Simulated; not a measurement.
# Al2O3: levels at named points, part 2 of 4

Aim: the gap, band edges and levels at named points of Al2O3.

DFT PBEsol, scalar-relativistic, plane waves, PAW. Steps at another level of theory say so in their titles or inputs.

## Step 3: A loose first relaxation

input.yaml reads:

```yaml
crystal:
  lattice:
    - [2.38885504, 1.3792061, 4.30071473]
    - [-2.38885504, 1.3792061, 4.30071473]
    - [0.0, -2.7584122, 4.30071473]
  atoms:
    - { symbol: Al, position: [0.35596, 0.35596, 0.35596] }
    - { symbol: Al, position: [0.14404, 0.14404, 0.14404] }
    - { symbol: Al, position: [0.64404, 0.64404, 0.64404] }
    - { symbol: Al, position: [0.85596, 0.85596, 0.85596] }
    - { symbol: O, position: [0.5526, 0.9474, 0.25] }
    - { symbol: O, position: [0.25, 0.5526, 0.9474] }
    - { symbol: O, position: [0.9474, 0.25, 0.5526] }
    - { symbol: O, position: [0.4474, 0.0526, 0.75] }
    - { symbol: O, position: [0.75, 0.4474, 0.0526] }
    - { symbol: O, position: [0.0526, 0.75, 0.4474] }
basis:
  ecutwfc: 420
kpoints:
  mp_grid: { grid: [6, 6, 6] }
hamiltonian:
  xc: pbesol
scf:
  occupations: { method: gaussian, width: 0.1 }
output:
  forces: true
  stress: true
  eigenvalues: true
relax:
  adjacent_minimum: "off"
  f_tol: 0.05
  max_steps: 80
  cell: { stress_tol: 0.5 }
```

Run with:

```sh
> dft run input.yaml --threads 4 --pin off --max-ram 10240MiB --backend cpu --events-out ev --progress --plain --runs-dir out
```

Standard output:

```text
Warning: RAYON_NUM_THREADS=4 ignored (pool sized by the plan → 4); use --threads N
Engine: dft, x86_64-unknown-linux-gnu
Pseudopotentials: kind: paw
Pseudopotential: Al, paw, valence charge 3, recommended cutoff 420 eV (normal), Al.paw
Pseudopotential: O, paw, valence charge 6, recommended cutoff 420 eV (normal), O.paw
Functional definition: PBEsol
  exchange = pbesol_x
  correlation = pbesol_c
Crystal: 10 atoms, lattice volume = 85.018 Å³
Basis set: ecut = 420 eV, 1629 PW (Γ), exchange–correlation on 72×72×72 points (8 copies of the dense FFT grid, shifted against one another)
Bands: 34, of which v1, the nominal top of the filled ones, is band 24 counted from 1 (23 counted from 0)
Symmetry: 12 space group operations
Space group: R-3c (ITA 167), of the structure as read, at distance tolerance 4.4e-5 Å
k-points: 32 of 216
Non-local potential: Al, projectors of the file, l = 0: 2, l = 1: 2, l = 2: 1
Non-local potential: O, projectors of the file, l = 0: 2, l = 1: 2, l = 2: 1
PAW form: soft (Blöchl's): semilocal exchange-correlation on the pseudo side does not see the compensation charge
PAW frozen core: Al, regenerated for the run's functional, and the local potential with it (the file was generated under x = pbe(κ = 0.804, μ = 0.2195149727645171), c = pbe(β = 0.06672455060314922))
PAW frozen core: O, regenerated for the run's functional, and the local potential with it (the file was generated under x = pbe(κ = 0.804, μ = 0.2195149727645171), c = pbe(β = 0.06672455060314922))
PAW one-centre angular grid: Al, 110 points (default); XC on 64 Gauss nodes
PAW one-centre angular grid: O, 110 points (default); XC on 64 Gauss nodes
Initial density: superposition of atomic densities (neutral atoms: chi_scale 0, normalization atom), corrected by the library's trained network
Initial wavefunctions: pseudopotential atomic-orbital guess
Functional: x = pbesol(κ = 0.804, μ = 0.12345679012345678), c = pbesol(β = 0.046)
SCF iter   1: F=—  HF=-5478.814097 eV  |F-HF|=—  |Δ(HF+E_count)|=         —  Δρ=1.62e-2  dr2=1.69e-1  ethr=1.77e-3  ⟨swp⟩=7.8  Hψ=5823  notcnv=0  defer=6
preconditioner: auto → Resta (q_TF=auto, 2.480 Å⁻¹)  ε∞=3.6  [insulator: Δε(μ)=5.841 eV  Ē_g=17.231 eV  σ=0.100 eV  W_gap=1.00  n_scr=20 (ndim 8)  ℏωp=27.9 eV  f_vac=0.000  D(μ)=0.00/eV (n_scr^D=0)  ε∞_Penn≈3.6]
SCF iter   2: F=—  HF=-5478.762831 eV  |F-HF|=—  |Δ(HF+E_count)|=   5.13e-2  Δρ=2.11e-3  dr2=1.60e-3  ethr=3.52e-4  ⟨swp⟩=2.4  Hψ=2114  notcnv=0  defer=124
SCF iter   3: F=—  HF=-5478.763098 eV  |F-HF|=—  |Δ(HF+E_count)|=   2.67e-4  Δρ=1.14e-3  dr2=5.46e-4  ethr=3.32e-6  ⟨swp⟩=1.6  Hψ=1016  notcnv=0  defer=124
SCF iter   4: F=—  HF=-5478.763203 eV  |F-HF|=—  |Δ(HF+E_count)|=   1.05e-4  Δρ=8.34e-5  dr2=5.63e-6  ethr=1.14e-6  ⟨swp⟩=2.0  Hψ=1569  notcnv=0  defer=124
SCF iter   5: F=—  HF=-5478.763180 eV  |F-HF|=—  |Δ(HF+E_count)|=   2.27e-5  Δρ=2.05e-5  dr2=2.86e-7  ethr=1.17e-8  ⟨swp⟩=2.2  Hψ=1604  notcnv=0  defer=124
SCF iter   6: F=-5478.763180 eV  HF=-5478.763180 eV  |F-HF|=2.80e-9  |Δ(HF+E_count)|=   3.29e-8  Δρ=3.16e-6  dr2=1.05e-8  ethr=2.08e-10  ⟨swp⟩=10.5  Hψ=5179  notcnv=0
SCF 1 converged in 6 iterations: F = -5478.763180 eV  dr2 = 1.05e-8
relax step   1: F+E_penalty+E_count = -5478.76318042 eV  Δ(F+E_penalty+E_count) = +0.000e0 eV  max|allowed force component| = 7.082e-1 eV/Å  Δτ_max = 0.0000 Å  P = +2.061 GPa  Ω = 85.018 Å³  (6 SCF iters, dr2 threshold 1.00e-7 eV, accepted)
Crystal: 10 atoms, lattice volume = 85.490 Å³
Basis set: ecut = 420 eV, 1653 PW (Γ), exchange–correlation on 72×72×72 points (8 copies of the dense FFT grid, shifted against one another)
Initial density: handed on by an earlier stage of this run
Initial wavefunctions: those handed on with the density
iter 1 solved again at ethr=1.24e-5 eV; its pass at ethr=3.10e-3 eV (dr2=5.97e-3 eV) is discarded
SCF iter   1: F=—  HF=-5478.825600 eV  |F-HF|=—  |Δ(HF+E_count)|=         —  Δρ=2.92e-3  dr2=5.88e-3  ethr=1.24e-5  ⟨swp⟩=1.5  Hψ=5610  notcnv=0
preconditioner: auto → Resta (q_TF=auto, 2.478 Å⁻¹)  ε∞=3.6  [insulator: Δε(μ)=5.951 eV  Ē_g=17.323 eV  σ=0.100 eV  W_gap=1.00  n_scr=20 (ndim 8)  ℏωp=27.8 eV  f_vac=0.000  D(μ)=0.00/eV (n_scr^D=0)  ε∞_Penn≈3.6]
SCF iter   2: F=—  HF=-5478.824246 eV  |F-HF|=—  |Δ(HF+E_count)|=   1.35e-3  Δρ=1.38e-3  dr2=1.37e-3  ethr=1.22e-5  ⟨swp⟩=2.0  Hψ=1675  notcnv=0
SCF iter   3: F=—  HF=-5478.823958 eV  |F-HF|=—  |Δ(HF+E_count)|=   2.88e-4  Δρ=4.31e-4  dr2=1.59e-4  ethr=2.86e-6  ⟨swp⟩=2.6  Hψ=1703  notcnv=0
SCF iter   4: F=—  HF=-5478.823919 eV  |F-HF|=—  |Δ(HF+E_count)|=   3.94e-5  Δρ=9.20e-5  dr2=5.91e-6  ethr=3.30e-7  ⟨swp⟩=2.0  Hψ=1641  notcnv=0
SCF iter   5: F=-5478.823920 eV  HF=-5478.823920 eV  |F-HF|=9.96e-8  |Δ(HF+E_count)|=   1.73e-6  Δρ=1.50e-5  dr2=1.82e-7  ethr=2.08e-9  ⟨swp⟩=7.3  Hψ=5072  notcnv=0
SCF 2 converged in 5 iterations: F = -5478.823920 eV  dr2 = 1.82e-7
relax step   2: F+E_penalty+E_count = -5478.82392046 eV  Δ(F+E_penalty+E_count) = -6.074e-2 eV  max|allowed force component| = 4.068e-1 eV/Å  Δτ_max = 0.0250 Å  P = +0.429 GPa  Ω = 85.490 Å³  energy of the carried Pulay correction = -2.767e-3 eV  (5 SCF iters, dr2 threshold 1.00e-6 eV, accepted)
Crystal: 10 atoms, lattice volume = 85.678 Å³
iter 1 solved again at ethr=1.66e-6 eV; its pass at ethr=3.10e-3 eV (dr2=7.95e-4 eV) is discarded
SCF iter   1: F=—  HF=-5478.839192 eV  |F-HF|=—  |Δ(HF+E_count)|=         —  Δρ=1.37e-3  dr2=9.34e-4  ethr=1.66e-6  ⟨swp⟩=2.2  Hψ=5414  notcnv=0
preconditioner: auto → Resta (q_TF=auto, 2.477 Å⁻¹)  ε∞=3.6  [insulator: Δε(μ)=5.995 eV  Ē_g=17.340 eV  σ=0.100 eV  W_gap=1.00  n_scr=20 (ndim 8)  ℏωp=27.8 eV  f_vac=0.000  D(μ)=0.00/eV (n_scr^D=0)  ε∞_Penn≈3.6]
SCF iter   2: F=—  HF=-5478.839066 eV  |F-HF|=—  |Δ(HF+E_count)|=   1.25e-4  Δρ=6.32e-4  dr2=1.65e-4  ethr=1.66e-6  ⟨swp⟩=2.4  Hψ=1750  notcnv=0
SCF iter   3: F=—  HF=-5478.839085 eV  |F-HF|=—  |Δ(HF+E_count)|=   1.85e-5  Δρ=2.16e-4  dr2=2.90e-5  ethr=3.43e-7  ⟨swp⟩=2.0  Hψ=1651  notcnv=0
SCF iter   4: F=—  HF=-5478.839090 eV  |F-HF|=—  |Δ(HF+E_count)|=   4.96e-6  Δρ=4.01e-5  dr2=1.68e-6  ethr=6.05e-8  ⟨swp⟩=2.7  Hψ=1910  notcnv=0
SCF iter   5: F=-5478.839090 eV  HF=-5478.839090 eV  |F-HF|=1.29e-8  |Δ(HF+E_count)|=   6.17e-7  Δρ=4.99e-6  dr2=1.94e-8  ethr=2.08e-9  ⟨swp⟩=6.5  Hψ=4685  notcnv=0
SCF 3 converged in 5 iterations: F = -5478.839090 eV  dr2 = 1.94e-8
relax step   3: F+E_penalty+E_count = -5478.83909036 eV  Δ(F+E_penalty+E_count) = -1.517e-2 eV  max|allowed force component| = 1.521e-1 eV/Å  Δτ_max = 0.0177 Å  P = -0.254 GPa  Ω = 85.678 Å³  energy of the carried Pulay correction = -3.866e-3 eV  (5 SCF iters, dr2 threshold 1.00e-6 eV, accepted)
Crystal: 10 atoms, lattice volume = 85.551 Å³
Basis set: ecut = 420 eV, 1641 PW (Γ), exchange–correlation on 72×72×72 points (8 copies of the dense FFT grid, shifted against one another)
iter 1 solved again at ethr=5.45e-6 eV; its pass at ethr=3.10e-3 eV (dr2=2.62e-3 eV) is discarded
SCF iter   1: F=—  HF=-5478.844132 eV  |F-HF|=—  |Δ(HF+E_count)|=         —  Δρ=1.59e-3  dr2=2.94e-3  ethr=5.45e-6  ⟨swp⟩=2.2  Hψ=5239  notcnv=0
preconditioner: auto → Resta (q_TF=auto, 2.478 Å⁻¹)  ε∞=3.6  [insulator: Δε(μ)=6.015 eV  Ē_g=17.373 eV  σ=0.100 eV  W_gap=1.00  n_scr=20 (ndim 8)  ℏωp=27.8 eV  f_vac=0.000  D(μ)=0.00/eV (n_scr^D=0)  ε∞_Penn≈3.6]
SCF iter   2: F=—  HF=-5478.843214 eV  |F-HF|=—  |Δ(HF+E_count)|=   9.18e-4  Δρ=7.96e-4  dr2=7.66e-4  ethr=5.45e-6  ⟨swp⟩=2.0  Hψ=1665  notcnv=0
SCF iter   3: F=—  HF=-5478.842908 eV  |F-HF|=—  |Δ(HF+E_count)|=   3.06e-4  Δρ=1.01e-4  dr2=6.68e-6  ethr=1.60e-6  ⟨swp⟩=2.0  Hψ=1664  notcnv=0
SCF iter   4: F=—  HF=-5478.842907 eV  |F-HF|=—  |Δ(HF+E_count)|=   1.53e-6  Δρ=5.32e-5  dr2=1.53e-6  ethr=2.08e-9  ⟨swp⟩=8.8  Hψ=5281  notcnv=0
SCF iter   5: F=-5478.842906 eV  HF=-5478.842906 eV  |F-HF|=7.12e-9  |Δ(HF+E_count)|=   4.31e-7  Δρ=9.06e-6  dr2=3.21e-8  ethr=2.08e-9  ⟨swp⟩=5.0  Hψ=4227  notcnv=0
SCF 4 converged in 5 iterations: F = -5478.842906 eV  dr2 = 3.21e-8
relax step   4: F+E_penalty+E_count = -5478.84290630 eV  Δ(F+E_penalty+E_count) = -3.816e-3 eV  max|allowed force component| = 3.537e-2 eV/Å  Δτ_max = 0.0074 Å  P = +0.068 GPa  Ω = 85.551 Å³  energy of the carried Pulay correction = -3.127e-3 eV  (5 SCF iters, dr2 threshold 1.00e-6 eV, accepted)
Crystal: 10 atoms, lattice volume = 85.592 Å³
iter 1 solved again at ethr=1.96e-7 eV; its pass at ethr=3.10e-3 eV (dr2=9.42e-5 eV) is discarded
SCF iter   1: F=—  HF=-5478.843988 eV  |F-HF|=—  |Δ(HF+E_count)|=         —  Δρ=5.56e-4  dr2=1.41e-4  ethr=1.96e-7  ⟨swp⟩=3.2  Hψ=5899  notcnv=0
preconditioner: auto → Resta (q_TF=auto, 2.478 Å⁻¹)  ε∞=3.6  [insulator: Δε(μ)=6.037 eV  Ē_g=17.369 eV  σ=0.100 eV  W_gap=1.00  n_scr=20 (ndim 8)  ℏωp=27.8 eV  f_vac=0.000  D(μ)=0.00/eV (n_scr^D=0)  ε∞_Penn≈3.6]
SCF iter   2: F=—  HF=-5478.843972 eV  |F-HF|=—  |Δ(HF+E_count)|=   1.65e-5  Δρ=3.00e-4  dr2=4.91e-5  ethr=1.96e-7  ⟨swp⟩=1.0  Hψ=1088  notcnv=0
SCF iter   3: F=-5478.843961 eV  HF=-5478.843961 eV  |F-HF|=1.58e-7  |Δ(HF+E_count)|=   1.12e-5  Δρ=4.02e-5  dr2=7.43e-7  ethr=2.08e-9  ⟨swp⟩=5.4  Hψ=5568  notcnv=0
SCF 5 converged in 3 iterations: F = -5478.843961 eV  dr2 = 7.43e-7
relax step   5: F+E_penalty+E_count = -5478.84396052 eV  Δ(F+E_penalty+E_count) = -1.054e-3 eV  max|allowed force component| = 2.236e-2 eV/Å  Δτ_max = 0.0004 Å  P = +0.013 GPa  Ω = 85.592 Å³  energy of the carried Pulay correction = -3.366e-3 eV  (3 SCF iters, dr2 threshold 1.00e-6 eV, accepted)
Initial wavefunctions: pseudopotential atomic-orbital guess (no wavefunctions were taken with the density)
iter 1 solved again at ethr=2.23e-8 eV; its pass at ethr=3.10e-3 eV (dr2=1.07e-5 eV) is discarded
SCF iter   1: F=—  HF=-5478.848196 eV  |F-HF|=—  |Δ(HF+E_count)|=         —  Δρ=1.38e-4  dr2=1.50e-6  ethr=2.23e-8  ⟨swp⟩=3.3  Hψ=8826  notcnv=0
preconditioner: auto → Resta (q_TF=auto, 2.478 Å⁻¹)  ε∞=3.6  [insulator: Δε(μ)=6.043 eV  Ē_g=17.369 eV  σ=0.100 eV  W_gap=1.00  n_scr=20 (ndim 8)  ℏωp=27.8 eV  f_vac=0.000  D(μ)=0.00/eV (n_scr^D=0)  ε∞_Penn≈3.6]
SCF iter   2: F=—  HF=-5478.848224 eV  |F-HF|=—  |Δ(HF+E_count)|=   2.75e-5  Δρ=7.09e-5  dr2=4.93e-7  ethr=3.13e-9  ⟨swp⟩=1.0  Hψ=1088  notcnv=0
SCF iter   3: F=—  HF=-5478.848230 eV  |F-HF|=—  |Δ(HF+E_count)|=   6.70e-6  Δρ=5.81e-6  dr2=2.03e-8  ethr=1.03e-9  ⟨swp⟩=2.2  Hψ=1732  notcnv=0
SCF iter   4: F=-5478.848230 eV  HF=-5478.848230 eV  |F-HF|=3.45e-9  |Δ(HF+E_count)|=   2.30e-9  Δρ=2.22e-6  dr2=2.75e-9  ethr=2.08e-11  ⟨swp⟩=7.1  Hψ=4509  notcnv=0
SCF 6 converged in 4 iterations: F = -5478.848230 eV  dr2 = 2.75e-9
relax step   6: F+E_penalty+E_count = -5478.84823033 eV  Δ(F+E_penalty+E_count) = -4.270e-3 eV  max|allowed force component| = 2.228e-2 eV/Å  Δτ_max = 0.0000 Å  P = +0.097 GPa  Ω = 85.592 Å³  stress off target by 1.87e-1 GPa  SCF on the basis re-selected at this cell (its energy is not comparable with the rows above)  (4 SCF iters)
basis re-selected at this cell: Δ(F+E_penalty+E_count) = -4.270e-3 eV, ΔP = +0.083 GPa vs the last step (what re-selecting the basis moved, of the pressure what is left beyond the Pulay correction that the steps carried, after the strain that the cell walked since its last selection, with what the two solves' SCF thresholds leave and, on support functions, any second-order correction that the steps lacked; it is no measure of the basis error at this ecutwfc). This SCF's stress stands 1.87e-1 GPa from its target on what of the cell is left free (relax.cell.stress_tol is 5.00e-1 GPa) and its largest allowed force component is 2.23e-2 eV/Å (relax.f_tol is 5.00e-2 eV/Å): within both
SCF converged after 4 iterations
Free energy (F): -5478.848230 eV
Harris-Foulkes:  -5478.848230 eV  (|F-HF|=3.45e-9)
Internal energy: -5478.848230 eV  (E = F + TS)
E sigma→0 (E₀):  -5478.848230 eV
Fermi energy:    10.558264 eV
--- Per-component energies (eV) ---
  E_band       = 58.146561
  E_kinetic    = 1178.243630
  E_local      = -1978.859257  (includes V_loc(G=0)·N_el)
  E_nonlocal   = 326.519027
  E_hartree    = 728.978737
  E_xc         = -605.852550
  E_vxc        = -692.629754  (∫ρ·V_xc dr)
  E_paw        = -2736.825061  (= ΣΔE_a)
  E_vpaw       = -233.100887  (= ΣTr[D̂ρ^β])
  E_aug_tail   = 0.015142  (compensation charges beyond the density's cutoff)
  E_ewald      = -2391.356183
  E_core_change = 0.288284  (= ΣΔE_core)
  E_smearing   = -0.000000  (= −TS)
  E_closure    = -0.000000  (closes the sum)
  Σ components = -5478.848230   (vs F -5478.848230, Δ=0.00e0)
--- Forces (eV/Å), atoms counted from 1 ---
  atom   1  Al    -0.00000000    -0.00000000     0.00567765
  atom   2  Al    -0.00000000    -0.00000000    -0.00567765
  atom   3  Al     0.00000000     0.00000000    -0.00567765
  atom   4  Al     0.00000000     0.00000000     0.00567765
  atom   5  O      0.02228308     0.00000000     0.00000000
  atom   6  O     -0.01114154     0.01929771    -0.00000000
  atom   7  O     -0.01114154    -0.01929771     0.00000000
  atom   8  O     -0.02228308    -0.00000000    -0.00000000
  atom   9  O      0.01114154    -0.01929771     0.00000000
  atom  10  O      0.01114154     0.01929771    -0.00000000
  max |Σ_I F_I| component: 6.94e-18 eV/Å
--- Stress (GPa, compression-positive) ---
        0.186836      -0.000000      -0.000000
       -0.000000       0.186836       0.000000
       -0.000000       0.000000      -0.083797
  P = ⅓ Tr σ = 0.0966 GPa (0.966 kbar)
--- Band table (eV; the first three rows and the last of 32) ---
  k-point 0: bands = ["-11.5902", "-9.2449", "-8.9605", "-8.9605", "-8.6403", "-8.6403", "0.6210", "1.6088", "1.9816", "1.9816", "3.0921", "3.1869", "3.1869", "4.2271", "4.6109", "6.1368", "6.1368", "6.2587", "6.2587", "7.0467", "7.0467", "7.5092", "7.5092", "7.5368", "13.5797", "16.4644", "18.1486", "18.8904", "18.8904", "18.9982", "19.6942", "19.6942", "19.7614", "21.0273"]
  k-point 1: bands = ["-11.4465", "-9.3215", "-9.0414", "-8.9882", "-8.7090", "-8.6510", "0.7731", "1.3718", "1.8002", "2.5381", "2.5937", "3.1332", "4.0703", "4.7752", "4.8874", "5.6486", "6.0157", "6.1688", "6.3303", "6.6698", "6.8518", "7.1965", "7.4693", "7.4907", "14.2144", "16.9723", "17.7079", "18.5196", "18.6157", "18.8403", "19.8867", "19.9428", "20.2145", "20.3736"]
  k-point 2: bands = ["-11.0378", "-9.7850", "-9.0159", "-8.9886", "-8.8538", "-8.7167", "0.9541", "1.4014", "1.6622", "2.4439", "3.2119", "3.7012", "4.5079", "5.1107", "5.2493", "5.3748", "5.7053", "5.8124", "6.1039", "6.1950", "6.6929", "6.9965", "7.3190", "7.3579", "15.5260", "17.1847", "17.4899", "17.8751", "18.2470", "18.8371", "19.6581", "19.6962", "20.2074", "20.8068"]
  k-point 31: bands = ["-10.5891", "-10.5891", "-8.8206", "-8.8206", "-8.8206", "-8.8206", "1.9250", "1.9250", "3.0865", "3.0865", "3.0865", "3.0865", "3.4570", "3.4570", "5.2885", "5.2885", "5.5362", "5.5362", "5.5362", "5.5362", "7.1734", "7.1734", "7.1734", "7.1734", "16.0240", "16.0240", "18.4665", "18.4665", "19.8567", "19.8567", "20.0591", "20.0591", "20.0591", "20.0591"]
--- Relaxed structure (5 steps of the walk, 5 accepted, 1 SCFs on fresh bases) ---
  F+E_penalty+E_count = -5478.84823033 eV   max|allowed force component| = 2.228e-2 eV/Å   (the final SCF, on the basis selected at the relaxed cell)
  cell:  # Å, volume = 85.5923 Å³
    - [2.386118464005757, 1.3776261375120602, 4.339701745734828]
    - [-2.386118464005757, 1.3776261375120602, 4.339701745734828]
    - [-5.393540747369554e-34, -2.75525227502412, 4.339701745734828]
  atoms:
    - { symbol: Al, position: [0.3520467668466242, 0.3520467668466242, 0.3520467668466243] }
    - { symbol: Al, position: [0.14795323315337577, 0.14795323315337577, 0.14795323315337577] }
    - { symbol: Al, position: [0.6479532331533756, 0.6479532331533756, 0.6479532331533756] }
    - { symbol: Al, position: [0.8520467668466244, 0.8520467668466244, 0.8520467668466244] }
    - { symbol: O, position: [0.5556795503011434, 0.9443204496988564, 0.25] }
    - { symbol: O, position: [0.24999999999999994, 0.5556795503011434, 0.9443204496988565] }
    - { symbol: O, position: [0.9443204496988564, 0.24999999999999994, 0.5556795503011435] }
    - { symbol: O, position: [0.44432044969885653, 0.05567955030114352, 0.75] }
    - { symbol: O, position: [0.7500000000000001, 0.4443204496988566, 0.05567955030114358] }
    - { symbol: O, position: [0.05567955030114352, 0.75, 0.44432044969885653] }
```

It took 6.7 s on 4 threads of AMD EPYC 7R13 (Zen 3), shared host; peak memory 0.49 GiB.

Step by step:

```
step  E - E(step 1) (eV/cell)  largest force component (eV/Å)  pressure (GPa)  volume (Å³)
   1                   0.0000                          0.7082            2.06        85.02
   2                  -0.0607                          0.4068            0.43        85.49
   3                  -0.0759                          0.1521           -0.25        85.68
   4                  -0.0797                          0.0354            0.07        85.55
   5                  -0.0808                          0.0224            0.01        85.59
   6                  -0.0850                          0.0223            0.10        85.59
```

Step 1 is the start. Step 6 repeats the geometry before it on a plane-wave basis chosen anew for that cell, so its energy need not be comparable with the rows above.

Lengths and angles in the start's conventional setting:

|  | before | after | change |
| --- | --- | --- | --- |
| a (Å) | 4.778 | 4.772 | -0.1 % |
| b (Å) | 4.778 | 4.772 | -0.1 % |
| c (Å) | 12.902 | 13.019 | +0.9 % |
| volume (Å³/atom) | 8.50 | 8.56 | +0.7 % |
| shortest distance (Å) | 1.845 | 1.862 | +0.9 % |
| space group (0.01 Å) | R-3c | R-3c | same |

Forces and stress were held to the start's 12 operations: a distortion of lower symmetry was not tested.

(Part 2 of 4 ends here.)
